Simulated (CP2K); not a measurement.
**A workflow on C2H8BNSi (SMILES [NH3+][BH2-]C#C[SiH3])**

We compute a structure relaxation (GFN1-xTB), then a geometry optimisation of C2H8BNSi. 

The calculation is run with CP2K 2026.2.

1 further run of the same task is left out (it didn't finish).

## Step 1: The structure to begin with

C2H8BNSi has 13 atoms, charge 0, and is taken as a singlet. As SMILES, `[NH3+][BH2-]C#C[SiH3]`. The shape is that of a GFN2-xTB optimisation. The run starts from this shape.

Bond lengths: N1–B2 1.665 Å, B2–C3 1.551 Å, C3–C4 1.212 Å, C4–Si5 1.836 Å, N1–H6 1.014 Å, N1–H7 1.014 Å, N1–H8 1.014 Å, B2–H9 1.192 Å, B2–H10 1.192 Å, Si5–H11 1.468 Å, Si5–H12 1.469 Å, Si5–H13 1.474 Å. Some angles: N1–B2–C3 104.2°, B2–C3–C4 178.7°, C3–C4–Si5 179.5°, N1–B2–H9 106.0°, N1–B2–H10 106.0°, C3–B2–H9 112.9°, C3–B2–H10 112.9°, B2–N1–H6 110.1°, B2–N1–H7 108.0°, B2–N1–H8 108.0°.

## Step 2: A geometry optimisation at GFN1-xTB (run 1)

molecule.xyz

```xyz
13

N     -0.919190     2.050870     0.602810
B      0.588900     1.389720     0.846420
C      0.502970    -0.007720     0.178180
C      0.412020    -1.093290    -0.353710
Si     0.282270    -2.743370    -1.148500
H     -0.963980     2.976370     1.014280
H     -1.603500     1.437690     1.032150
H     -1.082950     2.098490    -0.396970
H      0.734710     1.331300     2.028130
H      1.359000     2.118770     0.301650
H      1.339920    -2.915520    -2.152330
H      0.379720    -3.805850    -0.138990
H     -1.029890    -2.837470    -1.813130
```

molecule.inp

```
&GLOBAL
   PROJECT molecule
   RUN_TYPE GEO_OPT
   PRINT_LEVEL LOW
&END GLOBAL

&MOTION
   &GEO_OPT
      OPTIMIZER BFGS
      MAX_ITER 100
      MAX_FORCE 4.5E-04
      RMS_FORCE 3.0E-04
   &END GEO_OPT
   # extra output
   &PRINT
      &TRAJECTORY
         &EACH
            GEO_OPT 1
         &END EACH
      &END TRAJECTORY
      &FORCES ON
         &EACH
            GEO_OPT 1
         &END EACH
      &END FORCES
      &RESTART OFF
      &END RESTART
      &RESTART_HISTORY OFF
      &END RESTART_HISTORY
   &END PRINT
&END MOTION

&FORCE_EVAL
   METHOD QS
   &DFT
      CHARGE 0
      MULTIPLICITY 1
      &QS
         METHOD XTB
         EPS_DEFAULT 1.0E-10
         &XTB
            GFN_TYPE 1
            CHECK_ATOMIC_CHARGES F
         &END XTB
      &END QS
      # no periodic images
      &POISSON
         PERIODIC NONE
         POISSON_SOLVER ANALYTIC
      &END POISSON
      # SCF settings
      &SCF
         SCF_GUESS ATOMIC
         EPS_SCF 1.0E-06
         MAX_SCF 100
         ADDED_MOS 2
         &DIAGONALIZATION
            ALGORITHM STANDARD
         &END DIAGONALIZATION
         &MIXING
            METHOD BROYDEN_MIXING
            ALPHA 0.4
            NBUFFER 8
         &END MIXING
         &SMEAR ON
            METHOD FERMI_DIRAC
            ELECTRONIC_TEMPERATURE [K] 300
         &END SMEAR
      &END SCF
      &PRINT
         &MOMENTS
            PERIODIC F
            REFERENCE COM
            MAX_MOMENT 1
         &END MOMENTS
         &MULLIKEN OFF
         &END MULLIKEN
         &HIRSHFELD OFF
         &END HIRSHFELD
      &END PRINT
   &END DFT
   &SUBSYS
      &CELL
         ABC [angstrom] 19 22.8 20.2
         PERIODIC NONE
      &END CELL
      &TOPOLOGY
         COORD_FILE_NAME molecule.xyz
         COORD_FILE_FORMAT XYZ
         &CENTER_COORDINATES
         &END CENTER_COORDINATES
      &END TOPOLOGY
   &END SUBSYS
&END FORCE_EVAL
```

Started as:

```sh
$ OMP_NUM_THREADS=1 cp2k.psmp -i molecule.inp > molecule.out 2>&1
```

The log of the run (excerpt; [...] marks lines left out):

```text
CP2K| version string:                                       CP2K version 2026.2
[...]
 GLOBAL| Method name                                                        CP2K
[...]
 GLOBAL| Run type                                                        GEO_OPT
[...]
                             - Atoms:                                         13
[...]
                             - Spherical basis functions:                     41
[...]
 Number of electrons:                                                         28
[...]
     1 NoMix/Diag. 0.40E+00    0.0     0.22650007       -14.9502226680 -1.50E+01
[...]
  *** SCF run converged in    97 steps ***
[...]
 ENERGY| Total FORCE_EVAL ( QS ) energy [hartree]            -14.968615742340049
[...]
 OPT| Step number                                                              0
[...]
 OPT| Total energy [hartree]                                      -14.9686157423
[...]
 OPT| Step number                                                              6
[...]
 OPT| Total energy [hartree]                                      -14.9696966255
[...]
 OPT| Step number                                                              7
[...]
 OPT| Total energy [hartree]                                      -14.9696970020
[...]
 ***                    GEOMETRY OPTIMIZATION COMPLETED                      ***
[...]
    19 Broy./Diag. 0.40E+00    0.0     0.00000092       -14.9696969900  1.34E-10
  *** SCF run converged in    19 steps ***
[...]
  Fermi energy:                                                -0.27223233356675
[...]
 TB_DIPOLE| Moment [Debye]         -3.86034778       4.60859281       0.70638831
 TB_DIPOLE| Derivative [a.u.]       0.00000000       0.00000000       0.00000000
 ENERGY| Total FORCE_EVAL ( QS ) energy [hartree]            -14.969696989951284
[...]
```

Wall time 0.91 s (1 thread of Arm Neoverse V1, shared host).

Step by step:

```tsv
step	energy from the first frame kept (eV)	largest force (eV/Å)
1	0.0000	0.2454
2	-0.0036	0.1283
3	-0.0041	0.0363
4	-0.0044	0.0274
5	-0.0044	0.0231
6	-0.0045	0.0074
7	-0.0045	0.0061
8	-0.0045	0.0061
```

After the run. Bond lengths: N1–B2 1.655 Å, B2–C3 1.548 Å, C3–C4 1.224 Å, C4–Si5 1.816 Å, N1–H6 1.008 Å, N1–H7 1.009 Å, N1–H8 1.009 Å, B2–H9 1.202 Å, B2–H10 1.202 Å, Si5–H11 1.450 Å, Si5–H12 1.450 Å, Si5–H13 1.452 Å. Some angles: N1–B2–C3 104.5°, B2–C3–C4 178.8°, C3–C4–Si5 179.6°, N1–B2–H9 104.9°, N1–B2–H10 104.9°, C3–B2–H9 113.7°, C3–B2–H10 113.8°, B2–N1–H6 109.2°, B2–N1–H7 109.2°, B2–N1–H8 109.2°.

## Step 3: A geometry optimisation at GFN1-xTB (run 2)

molecule.xyz: that of step 2 with these lines changed.

```diff
@@ -7,5 +7,5 @@
 Si     0.282270    -2.743370    -1.148500
-H     -0.963980     2.976370     1.014280
-H     -1.603500     1.437690     1.032150
-H     -1.082950     2.098490    -0.396970
+H     -1.110832     2.123950    -0.390063
+H     -0.933244     2.967893     1.035792
+H     -1.601350     1.450212     1.052824
 H      0.734710     1.331300     2.028130
```

molecule.inp

```
&FORCE_EVAL
    METHOD QS
    &DFT
        CHARGE 0
        MULTIPLICITY 1
        &QS
            METHOD XTB
            EPS_DEFAULT 1.0E-10
            &XTB
                GFN_TYPE 1
                CHECK_ATOMIC_CHARGES F
            &END XTB
        &END QS
        &POISSON
            PERIODIC NONE
            POISSON_SOLVER ANALYTIC
        &END POISSON
        &SCF
            SCF_GUESS ATOMIC
            EPS_SCF 1.0E-06
            MAX_SCF 100
            ADDED_MOS 2
            &DIAGONALIZATION
                ALGORITHM STANDARD
            &END DIAGONALIZATION
            &MIXING
                METHOD BROYDEN_MIXING
                ALPHA 0.4
                NBUFFER 8
            &END MIXING
            &SMEAR ON
                METHOD FERMI_DIRAC
                ELECTRONIC_TEMPERATURE [K] 300
            &END SMEAR
        &END SCF
        # extra output
        &PRINT
            &MOMENTS
                PERIODIC F
                REFERENCE COM
                MAX_MOMENT 1
            &END MOMENTS
            &MULLIKEN OFF
            &END MULLIKEN
            &HIRSHFELD OFF
            &END HIRSHFELD
        &END PRINT
    &END DFT
    &SUBSYS
        # vacuum box
        &CELL
            ABC [angstrom] 19 22.8 20.2
            PERIODIC NONE
        &END CELL
        &TOPOLOGY
            COORD_FILE_NAME molecule.xyz
            COORD_FILE_FORMAT XYZ
            &CENTER_COORDINATES
            &END CENTER_COORDINATES
        &END TOPOLOGY
    &END SUBSYS
&END FORCE_EVAL

&MOTION
    &GEO_OPT
        OPTIMIZER BFGS
        MAX_ITER 100
        MAX_FORCE 4.5E-04
        RMS_FORCE 3.0E-04
    &END GEO_OPT
    &PRINT
        &TRAJECTORY
            &EACH
                GEO_OPT 1
            &END EACH
        &END TRAJECTORY
        &FORCES ON
            &EACH
                GEO_OPT 1
            &END EACH
        &END FORCES
        &RESTART OFF
        &END RESTART
        &RESTART_HISTORY OFF
        &END RESTART_HISTORY
    &END PRINT
&END MOTION

&GLOBAL
    PROJECT_NAME molecule
    RUN_TYPE GEO_OPT
    PRINT_LEVEL LOW
&END GLOBAL
```

Started as:

```sh
$ OMP_NUM_THREADS=1 cp2k.psmp -i molecule.inp > molecule.out 2>&1
```

The log of the run (excerpt; [...] marks lines left out):

```text
CP2K| version string:                                       CP2K version 2026.2
[...]
 GLOBAL| Method name                                                        CP2K
[...]
 GLOBAL| Run type                                                        GEO_OPT
[...]
                             - Atoms:                                         13
[...]
                             - Spherical basis functions:                     41
[...]
 Number of electrons:                                                         28
[...]
     1 NoMix/Diag. 0.40E+00    0.0     0.22640786       -14.9501590125 -1.50E+01
[...]
  *** SCF run converged in    44 steps ***
[...]
 ENERGY| Total FORCE_EVAL ( QS ) energy [hartree]            -14.968591413829420
[...]
 OPT| Step number                                                              0
[...]
 OPT| Total energy [hartree]                                      -14.9685914138
[...]
 OPT| Step number                                                              5
[...]
 OPT| Total energy [hartree]                                      -14.9696994207
[...]
 OPT| Step number                                                              6
[...]
 OPT| Total energy [hartree]                                      -14.9696996246
[...]
 ***                    GEOMETRY OPTIMIZATION COMPLETED                      ***
[...]
    17 Broy./Diag. 0.40E+00    0.0     0.00000066       -14.9696999753  5.69E-07
  *** SCF run converged in    17 steps ***
[...]
  Fermi energy:                                                -0.27219276929791
[...]
 TB_DIPOLE| Moment [Debye]         -3.85848552       4.63032012       0.74224713
 TB_DIPOLE| Derivative [a.u.]       0.00000000       0.00000000       0.00000000
 ENERGY| Total FORCE_EVAL ( QS ) energy [hartree]            -14.969699975280252
[...]
```

Run time: 0.75 s. Hardware: 1 thread of Arm Neoverse V1, shared host.

The path in brief:

```tsv
step	energy from the first frame kept (eV)	largest force (eV/Å)
1	0.0000	0.2678
2	-0.0032	0.1060
3	-0.0035	0.0328
4	-0.0036	0.0183
5	-0.0037	0.0166
6	-0.0037	0.0068
7	-0.0037	0.0068
```

After the run. Bond lengths: N1–B2 1.655 Å, B2–C3 1.548 Å, C3–C4 1.224 Å, C4–Si5 1.816 Å, N1–H6 1.009 Å, N1–H7 1.008 Å, N1–H8 1.009 Å, B2–H9 1.202 Å, B2–H10 1.202 Å, Si5–H11 1.450 Å, Si5–H12 1.450 Å, Si5–H13 1.452 Å. Some angles: N1–B2–C3 104.7°, B2–C3–C4 179.2°, C3–C4–Si5 179.5°, N1–B2–H9 104.9°, N1–B2–H10 105.0°, C3–B2–H9 113.7°, C3–B2–H10 113.7°, B2–N1–H6 109.3°, B2–N1–H7 109.1°, B2–N1–H8 109.2°.

## Step 4: Results

| quantity | value |
| --- | --- |
| run 1, GFN1-xTB: total energy at the end | -14.96970 Eh |
| run 1, GFN1-xTB: dipole moment (from atomic charges alone) | 6.05 D |
| run 1, GFN1-xTB: dispersion energy | -10.81 kJ/mol |
| run 2, GFN1-xTB: total energy at the end | -14.96970 Eh |
| run 2, GFN1-xTB: dipole moment (from atomic charges alone) | 6.07 D |
| run 2, GFN1-xTB: dispersion energy | -10.80 kJ/mol |

**Reading.** The dipole (run 1, GFN1-xTB) comes from point charges on the atoms alone, without atomic dipoles, so it is partial. The optimisation (run 1, GFN1-xTB) took 7 steps and changed the energy by -0.029 eV. The dipole (run 2, GFN1-xTB) comes from point charges on the atoms alone, without atomic dipoles, so it is partial. The optimisation (run 2, GFN1-xTB) took 6 steps and changed the energy by -0.030 eV.
